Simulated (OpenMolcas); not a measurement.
# V²⁺ among point charges: CASSCF levels and susceptibility

How does a field of 2 point charges split the states of V²⁺, and what χT follows?

Program: OpenMolcas 26.06. Level of theory: state-averaged CASSCF, spin-orbit coupling by RASSI with atomic mean-field integrals. These are calculated values, not measurements, unless marked.

1 further run of the same task is left out (it didn't finish).

**1. The system**

```
Species                           : V²⁺ (vanadium, Z = 23, 21 electrons)
Basis                             : ANO-RCC-VDZP [5s4p2d1f], 34 functions
Scalar Hamiltonian                : DKH2, point nucleus
Inactive shells                   : 1s 2s 2p 3s 3p
Active space                      : 3 electrons in 5 orbitals (3d)
Some configurations of this space : 3d3
Orbitals                          : optimised for each spin and parity, averaged over all roots
```

The outer shells:

3d3
```
3d [↑ ][↑ ][↑ ][  ][  ]
```

The ion sits among 2 point charges of -3 e arranged as a linear pair (D∞h), 1.91 Å from the ion. The active orbitals were held to one l.

Each step is its own input file, run in one work folder so that later steps find the files of earlier ones. Labels, J, g values, rates, χT and fits are worked out afterwards by a script from the matrices that RASSI stores. The input lists half of the charges; inversion (Group=XYZ) makes the rest.

**2. One- and two-electron integrals**

File a.inp:

```
&GATEWAY
Coord
1

V 0.0 0.0 0.0
Basis=ANO-RCC-VDZP
Group=XYZ
NoMove
AngMom=0.0 0.0 0.0
AMFI
XField
1 Angstrom 0
0.000000 0.000000 1.910000 -3.000000
&SEWARD
```

Launch:

```sh
> OMP_NUM_THREADS=1 MOLCAS_MEM=1689 MOLCAS_PROJECT=a pymolcas a.inp > a.log
```

Log:

```text
Basis set label: V.ANO-RCC...5S4P2D1F.

      Electronic valence basis set:
      ------------------
      Associated Effective Charge  23.000000 au
      Associated Actual Charge     23.000000 au
      Nuclear Model: Point charge

      Shell  nPrim  nBasis  Cartesian Spherical Contaminant
         s      21       5        X
         p      15       4        X
         d      10       2                 X
         f       6       1                 X
                  Relativistic Douglas-Kroll-Hess integrals:
                    - DKH order of Hamiltonian: 2
                    - DKH order of Properties : 0
                  Atomic mean-field integrals
```

**3. CASSCF: quartets of even parity, 10 roots**

File a.inp:

```
&RASSCF
FileOrb=start.orb
Symmetry=1
Spin=4
nActEl=3 0 0
Inactive=3 6
Ras2=5 0
CIRoot=10 10 1
SDav=10
CIMx=300
Iter=120 100
PrWF=0.3
OrbListing=Nothing
MaxOrb=0
SupSym
1
10 4 5 6 7 8 11 12 13 14 15
0
>>> COPY $Project.JobIph JOB001
```

start.orb holds the contracted functions of the basis, ordered by shell, or the orbitals of the step before.

Log, cut to the lines that bear on the results:

```text
[...]
      Number of active orbitals                  5
[...]
      Spin quantum number                      1.5
[...]
      Active orbitals                            5   0
[...]
      Number of CSFs                            10
      Number of root(s) required                10
[...]
      Convergence after  8 iterations
[...]
      Natural orbitals and occupation numbers for root  1
      sym 1:   0.980165   0.980165   0.019835   0.019835   1.000000
      Natural orbitals and occupation numbers for root  2
      sym 1:   0.980165   0.019835   0.019835   0.980165   1.000000
      Natural orbitals and occupation numbers for root  3
      sym 1:   0.990538   0.009462   1.000000   0.009462   0.990538
::    RASSCF root number  1 Total energy:   -950.86142640
::    RASSCF root number  2 Total energy:   -950.86142640
::    RASSCF root number  3 Total energy:   -950.82318284
[...]
::    RASSCF root number  7 Total energy:   -950.72942269
::    RASSCF root number  8 Total energy:   -950.69868791
::    RASSCF root number  9 Total energy:   -950.69868791
::    RASSCF root number 10 Total energy:   -950.57239505
```

**4. Reference wave functions, doublets of even parity, 40 roots**

File a.inp:

```
&RASSCF
FileOrb=start.orb
Symmetry=1
Spin=2
nActEl=3 0 0
Inactive=3 6
Ras2=5 0
CIRoot=40 40 1
SDav=40
CIMx=300
Iter=120 100
PrWF=0.3
OrbListing=Nothing
MaxOrb=0
SupSym
1
10 4 5 6 7 8 11 12 13 14 15
0
>>> COPY $Project.JobIph JOB002
```

Log, cut to the lines that bear on the results:

```text
[...]
      Number of active orbitals                  5
[...]
      Spin quantum number                      0.5
[...]
      Active orbitals                            5   0
[...]
      Number of CSFs                            40
      Number of root(s) required                40
[...]
      Convergence after  8 iterations
[...]
      Natural orbitals and occupation numbers for root  1
      sym 1:   1.884646   0.070676   0.018238   0.070676   0.955765
      Natural orbitals and occupation numbers for root  2
      sym 1:   0.955765   0.070676   0.018238   0.070676   1.884646
      Natural orbitals and occupation numbers for root  3
      sym 1:   1.000000   0.500000  -0.000000   0.500000   1.000000
::    RASSCF root number  1 Total energy:   -950.83464921
::    RASSCF root number  2 Total energy:   -950.83464921
::    RASSCF root number  3 Total energy:   -950.81119594
[...]
::    RASSCF root number 27 Total energy:   -950.63041002
::    RASSCF root number 28 Total energy:   -950.63041002
::    RASSCF root number 29 Total energy:   -950.61517638
::    RASSCF root number 30 Total energy:   -950.61517638
```

**5. RASSI: spin-orbit coupling between the states**

File a.inp:

```
&RASSI
NrOfJobIphs=2 10 40
1 2 3 4 5 6 7 8 9 10
1 2 3 4 5 6 7 8 9 10 11 12 13 14 15 16 17 18 19 20 21 22 23 24 25 26 27
28 29 30 31 32 33 34 35 36 37 38 39 40
IphNames
JOB001
JOB002
EJob
SpinOrbit
DIPRint=1.0
SOCoupling=1000.0
Subsets=2
Property=9
'ANGMOM' 1 'ANGMOM' 2 'ANGMOM' 3 'MLTPL  1' 1 'MLTPL  1' 2 'MLTPL  1' 3
'AMFI' 1 'AMFI' 2 'AMFI' 3
SOProperty=3
'ANGMOM' 1 'ANGMOM' 2 'ANGMOM' 3
```

Log:

```text
SPIN-FREE ENERGIES:
  (Shifted by EMIN (a.u.) =       -950.8614263959)

 SF State       Relative EMIN(au)   Rel lowest level(eV)    D:o, cm**(-1)      L_eff

     1             0.0000000000        0.0000000000              0.0000         2.4
     2             0.0000000000        0.0000000000              0.0000         2.4
    11             0.0267771848        0.7286443179           5876.9128         3.2
    12             0.0267771848        0.7286443179           5876.9128         3.2
     3             0.0382435547        1.0406601377           8393.4901         2.8
    13             0.0502304536        1.3668402731          11024.3103         5.0
    14             0.0502304536        1.3668402731          11024.3103         5.0
    15             0.0643666794        1.7515065747          14126.8532         2.0
    16             0.0643666794        1.7515065747          14126.8532         2.0
     5             0.0648907011        1.7657659316          14241.8627         3.0
     4             0.0648907011        1.7657659316          14241.8627         3.0
    17             0.0650431353        1.7699138768          14275.3181         4.0
    18             0.0650431353        1.7699138768          14275.3181         4.0
    19             0.0905235321        2.4632707950          19867.6188         3.7
    20             0.0905235321        2.4632707950          19867.6188         3.7
    21             0.0978191795        2.6617954765          21468.8284         4.4
    22             0.0978191795        2.6617954765          21468.8284         4.4
    23             0.1180405125        3.2120459796          25906.8980         2.8
    24             0.1271104435        3.4588513732          27897.5177         1.5
     6             0.1320037104        3.5920039500          28971.4657         3.0
     7             0.1320037104        3.5920039500          28971.4657         3.0
    25             0.1417176972        3.8563349974          31103.4394         4.6
    26             0.1417176972        3.8563349974          31103.4394         4.6
    27             0.1418442361        3.8597782953          31131.2114         3.3
    28             0.1418442361        3.8597782953          31131.2114         3.3
    29             0.1528745993        4.1599297679          33552.0963         3.2
     9             0.1627384846        4.4283397608          35716.9689         2.0
     8             0.1627384846        4.4283397608          35716.9689         2.0
    30             0.1681569617        4.5757840352          36906.1872         4.1
    31             0.2054899020        5.5916650929          45099.8205         4.2
    32             0.2054899020        5.5916650929          45099.8205         4.2
    33             0.2108816279        5.7383814301          46283.1676         4.6
    34             0.2108816279        5.7383814301          46283.1676         4.6
    35             0.2117810636        5.7628563205          46480.5709         3.4
    36             0.2117810636        5.7628563205          46480.5709         3.4
    37             0.2310163732        6.2862757606          50702.2333         2.8
    38             0.2310163732        6.2862757606          50702.2333         2.8
    39             0.2462500191        6.7008043829          54045.6322         3.5
    40             0.2462500191        6.7008043829          54045.6322         3.5
    10             0.2890313490        7.8649436759          63435.0488         1.4
Eigenvalues of complex Hamiltonian:
   -----------------------------------
  (Shifted by EMIN (a.u.) =       -950.8614263959)

 SO State       Relative EMIN(au)   Rel lowest level(eV)    D:o, cm**(-1)     J-value

     1            -0.0004401268        0.0000000000              0.0000         2.4
     2            -0.0004401268        0.0000000000              0.0000         2.4
     3            -0.0001844420        0.0069575371             56.1163         2.7
     4            -0.0001844420        0.0069575371             56.1163         2.7
     5             0.0000918448        0.0144756828            116.7543         2.7
     6             0.0000918448        0.0144756828            116.7543         2.7
     7             0.0003881514        0.0225385973            181.7860         2.4
     8             0.0003881514        0.0225385973            181.7860         2.4
     9             0.0261650430        0.7239635499           5839.1598         2.7
    10             0.0261650430        0.7239635499           5839.1598         2.7
    11             0.0273930405        0.7573790636           6108.6741         2.7
    12             0.0273930405        0.7573790636           6108.6741         2.7
    13             0.0382326496        1.0523398552           8487.6933         3.0
    14             0.0382326496        1.0523398552           8487.6933         3.0
    15             0.0382510487        1.0528405191           8491.7315         3.3
    16             0.0382510487        1.0528405191           8491.7315         3.3
    17             0.0497886002        1.3667932908          11023.9313         1.9
    18             0.0497886002        1.3667932908          11023.9313         1.9
    19             0.0506382488        1.3899134058          11210.4076         1.9
    20             0.0506382488        1.3899134058          11210.4076         1.9
    21             0.0631082619        1.7292397503          13947.2592         2.1
    22             0.0631082619        1.7292397503          13947.2592         2.1
    23             0.0641109987        1.7565256086          14167.3345         2.8
    24             0.0641109987        1.7565256086          14167.3345         2.8
    25             0.0645042077        1.7672253705          14253.6339         2.8
    26             0.0645042077        1.7672253705          14253.6339         2.8
    27             0.0645459417        1.7683610093          14262.7934         2.4
    28             0.0645459417        1.7683610093          14262.7934         2.4
    29             0.0647425526        1.7737110641          14305.9445         2.9
    30             0.0647425526        1.7737110641          14305.9445         2.9
    31             0.0654668021        1.7934188979          14464.8989         2.0
    32             0.0654668021        1.7934188979          14464.8989         2.0
    33             0.0657852553        1.8020844516          14534.7913         2.9
    34             0.0657852553        1.8020844516          14534.7913         2.9
    35             0.0660747466        1.8099619110          14598.3273         2.7
    36             0.0660747466        1.8099619110          14598.3273         2.7
    37             0.0898997656        2.4582737053          19827.3146         3.6
    38             0.0898997656        2.4582737053          19827.3146         3.6
    39             0.0911419920        2.4920764073          20099.9518         3.6
    40             0.0911419920        2.4920764073          20099.9518         3.6
    41             0.0978035907        2.6733477410          21562.0037         2.4
Weights of the five most important spin-orbit-free states for each spin-orbit state.

 SO State  Total energy (au)           Spin-free states, spin, and weights
 -------------------------------------------------------------------------------------------------------
    1        -0.000440       2 1.5  0.4998    1 1.5  0.4998    3 1.5  0.0004   24 0.5  0.0000   29 0.5  0.0000
    2        -0.000440       2 1.5  0.4998    1 1.5  0.4998    3 1.5  0.0004   24 0.5  0.0000   29 0.5  0.0000
    3        -0.000184       1 1.5  0.4996    2 1.5  0.4996    3 1.5  0.0004   16 0.5  0.0001   15 0.5  0.0001
    4        -0.000184       1 1.5  0.4996    2 1.5  0.4996    3 1.5  0.0004   16 0.5  0.0001   15 0.5  0.0001
    5         0.000092       2 1.5  0.4995    1 1.5  0.4995    3 1.5  0.0004   15 0.5  0.0001   16 0.5  0.0001
    6         0.000092       2 1.5  0.4995    1 1.5  0.4995    3 1.5  0.0004   15 0.5  0.0001   16 0.5  0.0001
    7         0.000388       1 1.5  0.4995    2 1.5  0.4995   12 0.5  0.0004   11 0.5  0.0004    4 1.5  0.0000
    8         0.000388       1 1.5  0.4995    2 1.5  0.4995   12 0.5  0.0004   11 0.5  0.0004    4 1.5  0.0000
    9         0.026165      12 0.5  0.4994   11 0.5  0.4994    2 1.5  0.0004    1 1.5  0.0004   17 0.5  0.0002
   10         0.026165      12 0.5  0.4994   11 0.5  0.4994    2 1.5  0.0004    1 1.5  0.0004   18 0.5  0.0002
   11         0.027393      11 0.5  0.4998   12 0.5  0.4998    2 1.5  0.0001    1 1.5  0.0001   15 0.5  0.0001
   12         0.027393      11 0.5  0.4998   12 0.5  0.4998    2 1.5  0.0001    1 1.5  0.0001   15 0.5  0.0001
```

These steps took 8.7 s in all on 1 thread of Arm Neoverse V2, shared host.

States without spin-orbit coupling:

```tsv
state	degeneracy	E (cm-1)	free-ion L (%)
4Pi	2	0	F (60)
2Delta	2	5877	F (36)
4Sigma	1	8393	F (87)
2H	2	11024	H (100)
2Pi	2	14127	D (51)
4Delta	2	14242	F (100)
2Phi	2	14275	G (47)
2Pi	2	19868	G (44)
2Gamma	2	21469	G (64)
2Sigma	1	25907	D (65)
2Sigma	1	27898	P (86)
4Phi	2	28971	F (100)
2Gamma	2	31103	H (64)
2Delta	2	31131	G (52)
2Sigma	1	33552	G (56)
4Pi	2	35717	P (60)
2Sigma	1	36906	H (55)
2Delta	2	45100	H (66)
2Phi	2	46283	H (58)
2Pi	2	46481	G (35)
2Pi	2	50702	D (49)
2Phi	2	54046	F (70)
4Sigma	1	63435	P (87)
2Pi	2	63649	H (36)
```

With spin-orbit coupling:

```tsv
E (cm-1)	Degeneracy	2S+1	g
0.0	2	4	0.37 0.37 3.99
56.1	2	4	0.01 0.50 0.50
116.8	2	4	0.00 0.00 4.00
181.8	2	4	0.00 0.00 8.01
5839	2	2	0.00 0.00 6.00
6109	2	2	0.00 0.00 2.00
8488	2	4	0.00 0.00 6.00
8492	2	4	2.00 4.12 4.12
11024	2	2	0.00 0.00 8.00
11210	2	2	0.00 0.00 12.00
13947	2	2	0.06 0.06 0.47
14167	2	2	0.00 0.00 8.53
14254	2	4	0.00 0.00 2.30
14263	2	4	0.02 0.02 1.53
14306	2	4	0.00 0.00 5.32
14465	2	2	0.00 0.00 3.70
14535	2	2	0.00 0.00 4.68
14598	2	4	0.00 0.00 9.48
19827	2	2	0.00 0.00 4.00
20100	2	2	0.00 0.12 0.12
21562	2	2	0.00 0.00 6.00
21575	2	2	0.00 0.00 10.00
26000	2	2	2.00 2.13 2.13
28000	2	2	1.94 1.94 2.00
```

The table of states holds 24 of 29 computed; the rest, higher up, is left out. Principal g values are given for doublets only; a zero marks a field direction without first-order Zeeman splitting.

Powder χT (cm³ K/mol): 0.54 at 2 K, 0.60 at 5 K, 0.68 at 10 K, 0.85 at 20 K, 1.17 at 50 K, 1.46 at 100 K, 1.61 at 150 K, 1.70 at 200 K, 1.76 at 250 K, 1.80 at 300 K.

**6. Summary of results**

```
                                            quantity                            value
                                              method                           CASSCF
                              spin-free ground state  4Pi, 2-fold in its orbital part
first state of the same spin within the active space              4Sigma at 8390 cm⁻¹
                                        lowest level     2-fold, g = 0.37, 0.37, 3.99
                                          next level                        56.1 cm⁻¹
                                         χT at 300 K                   1.80 cm³ K/mol
                           effective moment at 300 K                          3.80 μB
```

In words: The spin-free ground state (4Pi) comes to 60 % from free-ion F terms and keeps the highest spin of the shell. χT at 300 K is 1.80, against 1.88 cm³ K/mol for the spin alone; near agreement at one temperature doesn't show that the orbital moment is quenched. The field of point charges can differ much from that of real complexes. Point charges carry no covalency, so the field is a model and not that of real ligands.
